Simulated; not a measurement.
**Ga2SbAs: under pressure**

Aim: for Ga2SbAs, put it under pressure.

Program: an electronic-structure code. Level of theory: DFT PBEsol, scalar-relativistic, plane waves, PAW. These are calculated values, not measurements.

1 further run of the same task is left out (set aside as unsound or not needed).

## 1. The system as given

It takes space group R3m (No. 160, trigonal). Conventional cell: a = 4.167 Å, b = 4.167 Å, c = 20.437 Å, α = 90.00°, β = 90.00°, γ = 120.00°. Around Ga (site symmetry 3m) lie 1 As at 2.45 Å and 3 Sb at 2.59 Å. Ga (site symmetry 3m) is surrounded by 3 As at 2.52 Å and 1 Sb at 2.65 Å. Sb (site symmetry 3m) is surrounded by 4 Ga at 2.59 to 2.65 Å. As (site symmetry 3m) has 4 Ga at 2.45 to 2.52 Å as nearest neighbours.

Structure file:

```
Ga Sb As
1.0
     2.08353    1.20293    6.81224
    -2.08353    1.20293    6.81224
     0.00000   -2.40585    6.81224
Ga Sb As
2 1 1
Direct
  0.99481 0.99481 0.99481
  0.50489 0.50489 0.50489
  0.37535 0.37535 0.37535
  0.87495 0.87495 0.87495
```

The cell was made up by rule, so the compound may not exist in this form.

It is the result of an earlier relaxation at this level (volume 25.61 Å³/atom; gap on the mesh: none (metal)).

It is a trial structure (swap of P by Sb in Ga2AsP), so another structure or a mixture of phases may lie lower.

## 2. Relaxing at 8 GPa

At a set pressure the run lowers the enthalpy E + PV, so the energy alone may rise along the way.

input.yaml reads:

```yaml
crystal:
  lattice:
    - [2.0835297795, 1.2029264791, 6.81223691]
    - [-2.0835297795, 1.2029264791, 6.81223691]
    - [0.0, -2.4058529582, 6.81223691]
  atoms:
    - { symbol: Ga, position: [-0.0051909672, -0.0051909672, -0.0051909672] }
    - { symbol: Ga, position: [0.5048910832, 0.5048910832, 0.5048910832] }
    - { symbol: Sb, position: [0.3753455558, 0.3753455558, 0.3753455558] }
    - { symbol: As, position: [0.8749543382, 0.8749543382, 0.8749543382] }
basis:
  ecutwfc: 420
kpoints:
  mp_grid: { grid: [12, 12, 12] }
hamiltonian:
  xc: pbesol
scf:
  occupations: { method: fermi_dirac, width: 0.15 }
output:
  forces: true
  stress: true
  eigenvalues: true
relax:
  adjacent_minimum: "off"
  f_tol: 0.001
  max_steps: 60
  cell: { stress_tol: 0.02, p_target: 8.0 }
```

Run with:

```bash
dft run input.yaml --threads 2 --pin off --max-ram 6144MiB --backend cpu --events-out ev --progress --plain --runs-dir out
```

Output:

```text
Warning: RAYON_NUM_THREADS=2 ignored (pool sized by the plan → 2); use --threads N
basis.fft_grid_basis auto: the FFT boxes are laid along the combinations [[1, 0, -1], [0, 1, -1], [0, 0, 1]] of the cell's own vectors, 4.167, 4.167 and 7.225 Å long. The dense box has 30×30×50 points. Along the cell's own vectors, as sized, it would have 50×50×50, 2.78 times as many. Of the 6 symmetry operations that the crystal satisfies within crystal.symmetry.tolerance (time reversal apart; of a slab, those that keep its plane) the dense box along the cell's own vectors carries 6, and the one as laid loses 4 of those. basis.fft_grid_basis: typed keeps the cell's own vectors: state it where this run's energies or levels are differenced outside the engine with another run's, or held beside a run that keeps those vectors.
band count auto-derived: 35 (N_el = 56.0; filled up to band 28; 34 by the electrons, moments and atoms)
Engine: dft, aarch64-unknown-linux-gnu
Pseudopotentials: kind: paw
Pseudopotential: Ga, paw, valence charge 13, recommended cutoff 420 eV (normal), Ga.paw
Pseudopotential: Sb, paw, valence charge 15, recommended cutoff 420 eV (normal), Sb.paw
Pseudopotential: As, paw, valence charge 15, recommended cutoff 420 eV (normal), As.paw
Functional definition: PBEsol
  exchange = pbesol_x
  correlation = pbesol_c
Crystal: 4 atoms, lattice volume = 102.442 Å³
Basis set: ecut = 420 eV, 1973 PW (Γ), FFT grids on a1−a3, a2−a3, a3, exchange–correlation on 60×60×100 points (8 copies of the dense FFT grid, shifted against one another)
Bands: 35, of which v1, the nominal top of the filled ones, is band 28 counted from 1 (27 counted from 0)
Symmetry: 6 space group operations
Space group: R3m (ITA 160), of the structure as read, at distance tolerance 4.7e-5 Å
k-points: 189 of 1728 (time reversal used)
Non-local potential: Ga, projectors of the file, l = 0: 2, l = 1: 2, l = 2: 3, l = 3: 1
Non-local potential: Sb, projectors of the file, l = 0: 2, l = 1: 2, l = 2: 2, l = 3: 2
Non-local potential: As, projectors of the file, l = 0: 2, l = 1: 2, l = 2: 3, l = 3: 1
PAW form: soft (Blöchl's): semilocal exchange-correlation on the pseudo side does not see the compensation charge
PAW frozen core: Ga, regenerated for the run's functional, and the local potential with it (the file was generated under x = pbe(κ = 0.804, μ = 0.2195149727645171), c = pbe(β = 0.06672455060314922))
PAW frozen core: Sb, regenerated for the run's functional, and the local potential with it (the file was generated under x = pbe(κ = 0.804, μ = 0.2195149727645171), c = pbe(β = 0.06672455060314922))
PAW frozen core: As, regenerated for the run's functional, and the local potential with it (the file was generated under x = pbe(κ = 0.804, μ = 0.2195149727645171), c = pbe(β = 0.06672455060314922))
PAW one-centre angular grid: Ga, 590 points (default); XC on 64 Gauss nodes
PAW one-centre angular grid: Sb, 590 points (default); XC on 64 Gauss nodes
PAW one-centre angular grid: As, 590 points (default); XC on 64 Gauss nodes
Initial density: superposition of atomic densities (neutral atoms: chi_scale 0, normalization atom), corrected by the library's trained network
Initial wavefunctions: pseudopotential atomic-orbital guess
Functional: x = pbesol(κ = 0.804, μ = 0.12345679012345678), c = pbesol(β = 0.046)
SCF iter   1: F=—  HF=-18708.267959 eV  |F-HF|=—  |Δ(HF+E_count)|=         —  Δρ=3.36e-3  dr2=2.44e-2  ethr=1.77e-3  ⟨swp⟩=6.1  Hψ=26447  notcnv=0
preconditioner: auto → Kerker (q_TF=auto, 2.467 Å⁻¹)  [metal: Δε(μ)=0.064 eV  Ē_g=14.517 eV  σ=0.150 eV  W_gap=0.11  n_scr=28 (ndim 8)  ℏωp=22.0 eV  f_vac=0.088  D(μ)=0.17/eV (n_scr^D=0)]
SCF iter   2: F=—  HF=-18708.260355 eV  |F-HF|=—  |Δ(HF+E_count)|=   7.60e-3  Δρ=2.25e-3  dr2=1.10e-2  ethr=4.36e-5  ⟨swp⟩=1.5  Hψ=10281  notcnv=0
SCF iter   3: F=—  HF=-18708.258239 eV  |F-HF|=—  |Δ(HF+E_count)|=   2.12e-3  Δρ=9.52e-4  dr2=1.88e-3  ethr=1.96e-5  ⟨swp⟩=2.0  Hψ=10947  notcnv=0
SCF iter   4: F=—  HF=-18708.257880 eV  |F-HF|=—  |Δ(HF+E_count)|=   3.59e-4  Δρ=4.86e-4  dr2=6.29e-4  ethr=3.35e-6  ⟨swp⟩=2.0  Hψ=11803  notcnv=0
SCF iter   5: F=—  HF=-18708.257913 eV  |F-HF|=—  |Δ(HF+E_count)|=   3.23e-5  Δρ=3.04e-4  dr2=1.72e-4  ethr=1.12e-6  ⟨swp⟩=2.0  Hψ=10003  notcnv=0
SCF iter   6: F=—  HF=-18708.257898 eV  |F-HF|=—  |Δ(HF+E_count)|=   1.42e-5  Δρ=1.21e-4  dr2=3.01e-5  ethr=3.07e-7  ⟨swp⟩=2.0  Hψ=10024  notcnv=0
SCF iter   7: F=—  HF=-18708.257900 eV  |F-HF|=—  |Δ(HF+E_count)|=   1.88e-6  Δρ=5.36e-5  dr2=6.73e-6  ethr=5.38e-8  ⟨swp⟩=2.5  Hψ=12290  notcnv=0
SCF iter   8: F=—  HF=-18708.257899 eV  |F-HF|=—  |Δ(HF+E_count)|=   1.32e-6  Δρ=3.62e-5  dr2=2.49e-6  ethr=1.20e-8  ⟨swp⟩=2.0  Hψ=11909  notcnv=0
SCF iter   9: F=—  HF=-18708.257899 eV  |F-HF|=—  |Δ(HF+E_count)|=   3.36e-7  Δρ=1.28e-5  dr2=5.94e-7  ethr=4.45e-9  ⟨swp⟩=2.0  Hψ=10967  notcnv=0
SCF iter  10: F=—  HF=-18708.257899 eV  |F-HF|=—  |Δ(HF+E_count)|=   9.52e-8  Δρ=9.98e-6  dr2=1.03e-7  ethr=1.06e-9  ⟨swp⟩=2.0  Hψ=10026  notcnv=0
SCF iter  11: F=-18708.257899 eV  HF=-18708.257899 eV  |F-HF|=5.17e-9  |Δ(HF+E_count)|=   7.12e-8  Δρ=3.28e-6  dr2=1.46e-8  ethr=1.79e-10  ⟨swp⟩=5.0  Hψ=22068  notcnv=0
the search or the solves at the SCF's close seem to have found levels that the self-consistency loop had missed (the run counts 2). By its estimate they hold under 1e-12 electrons; where the run keeps them, the occupations were computed again with them
SCF 1 converged in 11 iterations: F = -18708.257899 eV  dr2 = 1.46e-8
relax step   1: F+E_penalty+E_count = -18708.25789861 eV  Δ(F+E_penalty+E_count) = +0.000e0 eV  max|allowed force component| = 8.797e-5 eV/Å  Δτ_max = 0.0000 Å  P = -0.001 GPa  Ω = 102.442 Å³  (11 SCF iters, dr2 threshold 1.00e-7 eV, accepted)
Crystal: 4 atoms, lattice volume = 88.865 Å³
Basis set: ecut = 420 eV, 1755 PW (Γ), FFT grids on a1−a3, a2−a3, a3, exchange–correlation on 60×60×100 points (8 copies of the dense FFT grid, shifted against one another)
Initial density: handed on by an earlier stage of this run
Initial wavefunctions: those handed on with the density
iter 1 solved again at ethr=6.13e-5 eV; its pass at ethr=3.10e-3 eV (dr2=3.43e-2 eV) is discarded
SCF iter   1: F=—  HF=-18707.818750 eV  |F-HF|=—  |Δ(HF+E_count)|=         —  Δρ=6.05e-3  dr2=3.43e-2  ethr=6.13e-5  ⟨swp⟩=1.1  Hψ=32628  notcnv=0
preconditioner: auto → Kerker (q_TF=auto, 2.526 Å⁻¹)  [metal: Δε(μ)=0.170 eV  Ē_g=15.203 eV  σ=0.150 eV  W_gap=0.28  n_scr=28 (ndim 8)  ℏωp=23.6 eV  f_vac=0.019  D(μ)=0.09/eV (n_scr^D=0)]
SCF iter   2: F=—  HF=-18707.817003 eV  |F-HF|=—  |Δ(HF+E_count)|=   1.75e-3  Δρ=3.96e-3  dr2=1.82e-2  ethr=6.13e-5  ⟨swp⟩=1.0  Hψ=6615  notcnv=0
SCF iter   3: F=—  HF=-18707.814664 eV  |F-HF|=—  |Δ(HF+E_count)|=   2.34e-3  Δρ=9.52e-4  dr2=1.46e-3  ethr=3.25e-5  ⟨swp⟩=2.4  Hψ=8403  notcnv=0
SCF iter   4: F=—  HF=-18707.814915 eV  |F-HF|=—  |Δ(HF+E_count)|=   2.51e-4  Δρ=4.12e-4  dr2=3.23e-4  ethr=2.60e-6  ⟨swp⟩=2.0  Hψ=11909  notcnv=0
SCF iter   5: F=—  HF=-18707.814822 eV  |F-HF|=—  |Δ(HF+E_count)|=   9.20e-5  Δρ=1.69e-4  dr2=6.95e-5  ethr=5.77e-7  ⟨swp⟩=2.0  Hψ=11912  notcnv=0
SCF iter   6: F=—  HF=-18707.814832 eV  |F-HF|=—  |Δ(HF+E_count)|=   9.71e-6  Δρ=1.31e-4  dr2=2.53e-5  ethr=1.24e-7  ⟨swp⟩=2.0  Hψ=9077  notcnv=0
SCF iter   7: F=—  HF=-18707.814824 eV  |F-HF|=—  |Δ(HF+E_count)|=   7.98e-6  Δρ=4.98e-5  dr2=1.15e-5  ethr=4.52e-8  ⟨swp⟩=2.0  Hψ=11001  notcnv=0
SCF iter   8: F=—  HF=-18707.814822 eV  |F-HF|=—  |Δ(HF+E_count)|=   2.52e-6  Δρ=2.89e-5  dr2=3.17e-6  ethr=2.04e-8  ⟨swp⟩=2.0  Hψ=9008  notcnv=0
SCF iter   9: F=-18707.814821 eV  HF=-18707.814821 eV  |F-HF|=2.17e-7  |Δ(HF+E_count)|=   5.00e-7  Δρ=1.10e-5  dr2=3.15e-7  ethr=7.14e-10  ⟨swp⟩=3.4  Hψ=25982  notcnv=0
the search or the solves at the SCF's close seem to have found levels that the self-consistency loop had missed (the run counts 2). By its estimate they hold under 1e-12 electrons; where the run keeps them, the occupations were computed again with them
SCF 2 converged in 9 iterations: F = -18707.814821 eV  dr2 = 3.15e-7
relax step   2: F+E_penalty+E_count = -18707.81482097 eV  Δ(F+E_penalty+E_count) = +4.431e-1 eV  max|allowed force component| = 6.111e-1 eV/Å  Δτ_max = 0.0291 Å  P = +11.631 GPa  Ω = 88.865 Å³  energy of the carried Pulay correction = +2.931e-3 eV  (9 SCF iters, dr2 threshold 4.00e-7 eV, accepted)
Crystal: 4 atoms, lattice volume = 92.586 Å³
Basis set: ecut = 420 eV, 1787 PW (Γ), FFT grids on a1−a3, a2−a3, a3, exchange–correlation on 60×60×100 points (8 copies of the dense FFT grid, shifted against one another)
iter 1 solved again at ethr=1.69e-5 eV; its pass at ethr=3.10e-3 eV (dr2=9.47e-3 eV) is discarded
SCF iter   1: F=—  HF=-18708.053746 eV  |F-HF|=—  |Δ(HF+E_count)|=         —  Δρ=3.65e-3  dr2=9.48e-3  ethr=1.69e-5  ⟨swp⟩=1.8  Hψ=32267  notcnv=0
preconditioner: auto → Kerker (q_TF=auto, 2.509 Å⁻¹)  [metal: Δε(μ)=0.083 eV  Ē_g=14.985 eV  σ=0.150 eV  W_gap=0.14  n_scr=28 (ndim 8)  ℏωp=23.2 eV  f_vac=0.056  D(μ)=0.14/eV (n_scr^D=0)]
SCF iter   2: F=—  HF=-18708.052970 eV  |F-HF|=—  |Δ(HF+E_count)|=   7.75e-4  Δρ=2.05e-3  dr2=4.13e-3  ethr=1.69e-5  ⟨swp⟩=1.0  Hψ=6615  notcnv=0
SCF iter   3: F=—  HF=-18708.052613 eV  |F-HF|=—  |Δ(HF+E_count)|=   3.58e-4  Δρ=4.44e-4  dr2=3.60e-4  ethr=7.37e-6  ⟨swp⟩=2.1  Hψ=9884  notcnv=0
SCF iter   4: F=—  HF=-18708.052646 eV  |F-HF|=—  |Δ(HF+E_count)|=   3.32e-5  Δρ=3.22e-4  dr2=1.26e-4  ethr=6.42e-7  ⟨swp⟩=2.0  Hψ=9077  notcnv=0
SCF iter   5: F=—  HF=-18708.052598 eV  |F-HF|=—  |Δ(HF+E_count)|=   4.76e-5  Δρ=9.75e-5  dr2=2.30e-5  ethr=2.25e-7  ⟨swp⟩=2.0  Hψ=9080  notcnv=0
SCF iter   6: F=—  HF=-18708.052602 eV  |F-HF|=—  |Δ(HF+E_count)|=   3.80e-6  Δρ=4.04e-5  dr2=3.30e-6  ethr=4.10e-8  ⟨swp⟩=2.0  Hψ=9098  notcnv=0
SCF iter   7: F=—  HF=-18708.052602 eV  |F-HF|=—  |Δ(HF+E_count)|=   9.37e-8  Δρ=1.82e-5  dr2=7.93e-7  ethr=5.90e-9  ⟨swp⟩=2.0  Hψ=10008  notcnv=0
SCF iter   8: F=-18708.052602 eV  HF=-18708.052602 eV  |F-HF|=3.56e-7  |Δ(HF+E_count)|=   1.41e-7  Δρ=1.15e-5  dr2=3.73e-7  ethr=7.14e-10  ⟨swp⟩=6.4  Hψ=30545  notcnv=0
SCF 3 converged in 8 iterations: F = -18708.052602 eV  dr2 = 3.73e-7
relax step   3: F+E_penalty+E_count = -18708.05260160 eV  Δ(F+E_penalty+E_count) = -2.378e-1 eV  max|allowed force component| = 5.917e-2 eV/Å  Δτ_max = 0.0395 Å  P = +7.407 GPa  Ω = 92.586 Å³  energy of the carried Pulay correction = +2.087e-3 eV  (8 SCF iters, dr2 threshold 4.00e-7 eV, accepted)
[... 10 lines left out ...]
relax step   4: F+E_penalty+E_count = -18708.02607097 eV  Δ(F+E_penalty+E_count) = +2.653e-2 eV  max|allowed force component| = 1.087e-2 eV/Å  Δτ_max = 0.0032 Å  P = +7.962 GPa  Ω = 92.024 Å³  energy of the carried Pulay correction = +2.213e-3 eV  (5 SCF iters, dr2 threshold 4.00e-7 eV, accepted)
[... 10 lines left out ...]
relax step   5: F+E_penalty+E_count = -18708.02462819 eV  Δ(F+E_penalty+E_count) = +1.443e-3 eV  max|allowed force component| = 9.556e-3 eV/Å  Δτ_max = 0.0015 Å  P = +7.995 GPa  Ω = 91.995 Å³  energy of the carried Pulay correction = +2.219e-3 eV  (6 SCF iters, dr2 threshold 9.21e-9 eV, accepted)
[... 10 lines left out ...]
relax step   6: F+E_penalty+E_count = -18708.02422653 eV  Δ(F+E_penalty+E_count) = +4.017e-4 eV  max|allowed force component| = 6.108e-4 eV/Å  Δτ_max = 0.0009 Å  P = +8.000 GPa  Ω = 91.987 Å³  energy of the carried Pulay correction = +2.221e-3 eV  (6 SCF iters, dr2 threshold 5.71e-9 eV, accepted)
Basis set: ecut = 420 eV, 1781 PW (Γ), FFT grids on a1−a3, a2−a3, a3, exchange–correlation on 54×54×96 points (8 copies of the dense FFT grid, shifted against one another)
Initial wavefunctions: pseudopotential atomic-orbital guess (no wavefunctions were taken with the density)
iter 1 solved again at ethr=5.85e-7 eV; its pass at ethr=3.10e-3 eV (dr2=3.28e-4 eV) is discarded
SCF iter   1: F=—  HF=-18708.022028 eV  |F-HF|=—  |Δ(HF+E_count)|=         —  Δρ=1.09e-4  dr2=3.01e-6  ethr=5.85e-7  ⟨swp⟩=3.0  Hψ=40841  notcnv=0
preconditioner: auto → Kerker (q_TF=auto, 2.512 Å⁻¹)  [metal: Δε(μ)=0.093 eV  Ē_g=15.010 eV  σ=0.150 eV  W_gap=0.15  n_scr=28 (ndim 8)  ℏωp=23.2 eV  f_vac=0.045  D(μ)=0.15/eV (n_scr^D=0)]
SCF iter   2: F=—  HF=-18708.022029 eV  |F-HF|=—  |Δ(HF+E_count)|=   1.29e-6  Δρ=9.86e-5  dr2=3.86e-6  ethr=5.38e-9  ⟨swp⟩=2.0  Hψ=11880  notcnv=0
SCF iter   3: F=—  HF=-18708.022029 eV  |F-HF|=—  |Δ(HF+E_count)|=   1.47e-7  Δρ=2.48e-5  dr2=2.58e-7  ethr=5.38e-9  ⟨swp⟩=2.0  Hψ=9268  notcnv=0
SCF iter   4: F=—  HF=-18708.022029 eV  |F-HF|=—  |Δ(HF+E_count)|=   4.21e-7  Δρ=5.52e-6  dr2=3.08e-8  ethr=4.60e-10  ⟨swp⟩=2.0  Hψ=9987  notcnv=0
SCF iter   5: F=—  HF=-18708.022029 eV  |F-HF|=—  |Δ(HF+E_count)|=   1.69e-8  Δρ=2.74e-6  dr2=6.88e-9  ethr=5.49e-11  ⟨swp⟩=2.0  Hψ=11914  notcnv=0
SCF iter   6: F=—  HF=-18708.022029 eV  |F-HF|=—  |Δ(HF+E_count)|=   4.85e-9  Δρ=8.03e-7  dr2=8.61e-10  ethr=1.23e-11  ⟨swp⟩=2.0  Hψ=11907  notcnv=0
SCF iter   7: F=—  HF=-18708.022029 eV  |F-HF|=—  |Δ(HF+E_count)|=  2.55e-11  Δρ=3.90e-7  dr2=2.99e-10  ethr=1.54e-12  ⟨swp⟩=2.0  Hψ=9815  notcnv=0
SCF iter   8: F=—  HF=-18708.022029 eV  |F-HF|=—  |Δ(HF+E_count)|=  1.02e-10  Δρ=2.02e-7  dr2=1.12e-10  ethr=1.00e-12  ⟨swp⟩=2.0  Hψ=8530  notcnv=0
SCF iter   9: F=—  HF=-18708.022029 eV  |F-HF|=—  |Δ(HF+E_count)|=  1.09e-11  Δρ=7.03e-8  dr2=1.63e-11  ethr=1.00e-12  ⟨swp⟩=1.0  Hψ=6615  notcnv=0
SCF iter  10: F=-18708.022029 eV  HF=-18708.022029 eV  |F-HF|=0.00e0  |Δ(HF+E_count)|=  3.64e-12  Δρ=2.97e-8  dr2=2.34e-12  ethr=1.00e-12  ⟨swp⟩=6.0  Hψ=27363  notcnv=0
SCF 7 converged in 10 iterations: F = -18708.022029 eV  dr2 = 2.34e-12
relax step   7: F+E_penalty+E_count = -18708.02202862 eV  Δ(F+E_penalty+E_count) = +2.198e-3 eV  max|allowed force component| = 6.231e-4 eV/Å  Δτ_max = 0.0000 Å  P = +7.997 GPa  Ω = 91.987 Å³  stress off target by 3.44e-3 GPa  SCF on the basis re-selected at this cell (its energy is not comparable with the rows above)  (10 SCF iters)
basis re-selected at this cell: Δ(F+E_penalty+E_count) = +2.198e-3 eV, ΔP = -0.003 GPa vs the last step (what re-selecting the basis moved, of the pressure what is left beyond the Pulay correction that the steps carried, after the strain that the cell walked since its last selection, with what the two solves' SCF thresholds leave and, on support functions, any second-order correction that the steps lacked; it is no measure of the basis error at this ecutwfc). The dense FFT grid was sized anew with the basis: this SCF ran on 27×27×48 points, the steps before it on 30×30×50, so part of this shift can come from that change (see relax.cell in the input reference). This SCF's stress stands 3.44e-3 GPa from its target on what of the cell is left free (relax.cell.stress_tol is 2.00e-2 GPa) and its largest allowed force component is 6.23e-4 eV/Å (relax.f_tol is 1.00e-3 eV/Å): within both
SCF converged after 10 iterations
Free energy (F): -18708.022029 eV
Harris-Foulkes:  -18708.022029 eV  (|F-HF|=0.00e0)
Internal energy: -18708.008654 eV  (E = F + TS)
E sigma→0 (E₀):  -18708.015341 eV
Entropy (-TS):   -0.013375 eV (-3.344 meV/atom)
Fermi energy:    9.646654 eV
--- Per-component energies (eV) ---
  E_band       = -513.432880
  E_kinetic    = 548.959021
  E_local      = -7575.158428  (includes V_loc(G=0)·N_el)
  E_nonlocal   = 548.160343
  E_hartree    = 3673.148744
  E_xc         = -356.248759
  E_vxc        = -296.115417  (∫ρ·V_xc dr)
  E_paw        = -10191.685554  (= ΣΔE_a)
  E_vpaw       = -1085.575580  (= ΣTr[D̂ρ^β])
  E_aug_tail   = -0.000243  (compensation charges beyond the density's cutoff)
  E_ewald      = -5358.208020
  E_core_change = 3.024241  (= ΣΔE_core)
  E_smearing   = -0.013375  (= −TS)
  E_closure    = -0.000000  (closes the sum)
  Σ components = -18708.022029   (vs F -18708.022029, Δ=0.00e0)
--- Forces (eV/Å), atoms counted from 1 ---
  atom   1  Ga     0.00000000    -0.00000000    -0.00026673
  atom   2  Ga    -0.00000000     0.00000000    -0.00026120
  atom   3  Sb    -0.00000000    -0.00000000    -0.00009509
  atom   4  As     0.00000000     0.00000000     0.00062314
  max |Σ_I F_I| component: 1.19e-7 eV/Å
--- Stress (GPa, compression-positive) ---
        7.996559       0.000000       0.000000
        0.000000       7.996559      -0.000000
        0.000000      -0.000000       7.996891
  P = ⅓ Tr σ = 7.9967 GPa (79.967 kbar)
--- Band table (eV; the first three rows and the last of 189) ---
  k-point 0: bands = ["-26.4253", "-26.4253", "-26.4185", "-26.4087", "-26.4087", "-19.3049", "-19.3011", "-19.3011", "-19.2659", "-19.2659", "-6.0654", "-6.0085", "-6.0085", "-5.9371", "-5.9371", "-5.7597", "-5.6937", "-5.6937", "-5.6278", "-5.6278", "-3.7671", "-1.5212", "2.1419", "7.7149", "7.7149", "9.1261", "9.3468", "9.5850", "9.5850", "11.1462", "12.4526", "12.4526", "12.5198", "13.4539", "13.4539"]
  k-point 1: bands = ["-26.4253", "-26.4252", "-26.4185", "-26.4087", "-26.4087", "-19.3045", "-19.3012", "-19.3007", "-19.2661", "-19.2655", "-6.0670", "-6.0096", "-6.0064", "-5.9382", "-5.9370", "-5.7576", "-5.6968", "-5.6920", "-5.6289", "-5.6279", "-3.6922", "-1.4603", "2.1932", "6.9713", "7.6014", "8.5886", "9.0050", "9.3226", "10.0943", "11.6529", "12.3452", "12.7826", "12.8896", "13.3364", "13.7292"]
  k-point 2: bands = ["-26.4253", "-26.4250", "-26.4183", "-26.4088", "-26.4087", "-19.3038", "-19.3012", "-19.2996", "-19.2664", "-19.2644", "-6.0731", "-6.0106", "-6.0007", "-5.9409", "-5.9363", "-5.7530", "-5.7042", "-5.6878", "-5.6318", "-5.6280", "-3.4729", "-1.2845", "2.3219", "5.8525", "7.1975", "7.3264", "8.5398", "8.7809", "10.8733", "11.8417", "12.3296", "13.2164", "13.5187", "14.2177", "14.4513"]
  k-point 188: bands = ["-26.4253", "-26.4253", "-26.4185", "-26.4087", "-26.4087", "-19.3048", "-19.3011", "-19.3011", "-19.2659", "-19.2659", "-6.0647", "-6.0080", "-6.0080", "-5.9364", "-5.9364", "-5.7640", "-5.6948", "-5.6948", "-5.6279", "-5.6279", "-3.4021", "-2.3829", "4.7724", "5.0141", "7.8786", "7.8786", "9.1160", "9.1160", "9.8110", "11.5059", "13.2535", "13.2535", "13.6197", "13.6197", "14.7448"]
--- Relaxed structure (6 steps of the walk, 6 accepted, 1 SCFs on fresh bases) ---
  F+E_penalty+E_count = -18708.02202862 eV   max|allowed force component| = 6.231e-4 eV/Å   (the final SCF, on the basis selected at the relaxed cell)
  cell:  # Å, volume = 91.9867 Å³
    - [2.008234441881732, 1.1594546956162954, 6.584242531421438]
    - [-2.008234441881732, 1.1594546956162954, 6.584242531421438]
    - [2.045107981322661e-33, -2.3189093912325918, 6.584242531421438]
  atoms:
    - { symbol: Ga, position: [-0.005650018452032113, -0.005650018452032113, -0.005650018452032114] }
    - { symbol: Ga, position: [0.5052112248682799, 0.5052112248682799, 0.5052112248682799] }
    - { symbol: Sb, position: [0.376057265323555, 0.376057265323555, 0.376057265323555] }
    - { symbol: As, position: [0.8743815382601973, 0.8743815382601973, 0.8743815382601973] }
```

Wall time 4.4 min (2 threads of Arm Neoverse V2, shared host); peak memory 0.78 GiB.

The steps of the relaxation:

| step | energy from step 1 (eV/cell) | largest force component (eV/Å) | pressure (GPa) | volume (Å³) |
| --- | --- | --- | --- | --- |
| 1 | 0.0000 | 0.0001 | 0.00 | 102.44 |
| 2 | 0.4431 | 0.6111 | 11.63 | 88.86 |
| 3 | 0.2053 | 0.0592 | 7.41 | 92.59 |
| 4 | 0.2318 | 0.0109 | 7.96 | 92.02 |
| 5 | 0.2333 | 0.0096 | 7.99 | 91.99 |
| 6 | 0.2337 | 0.0006 | 8.00 | 91.99 |
| 7 | 0.2359 | 0.0006 | 8.00 | 91.99 |

Step 1 is the start. Step 7 repeats the geometry before it on a plane-wave basis chosen anew for that cell, so its energy need not be comparable with the rows above.

Lengths and angles in the start's conventional setting:

«Before» is this run's own start.

|  | before | after | change |
| --- | --- | --- | --- |
| a (Å) | 4.167 | 4.016 | -3.6 % |
| b (Å) | 4.167 | 4.016 | -3.6 % |
| c (Å) | 20.437 | 19.753 | -3.3 % |
| volume (Å³/atom) | 25.61 | 23.00 | -10.2 % |
| shortest distance (Å) | 2.449 | 2.370 | -3.3 % |
| space group (0.01 Å) | R3m | R3m | same |

The run keeps the 6 symmetry operations of the start, so it could not have lowered the symmetry.

[end of part 1 of 4]
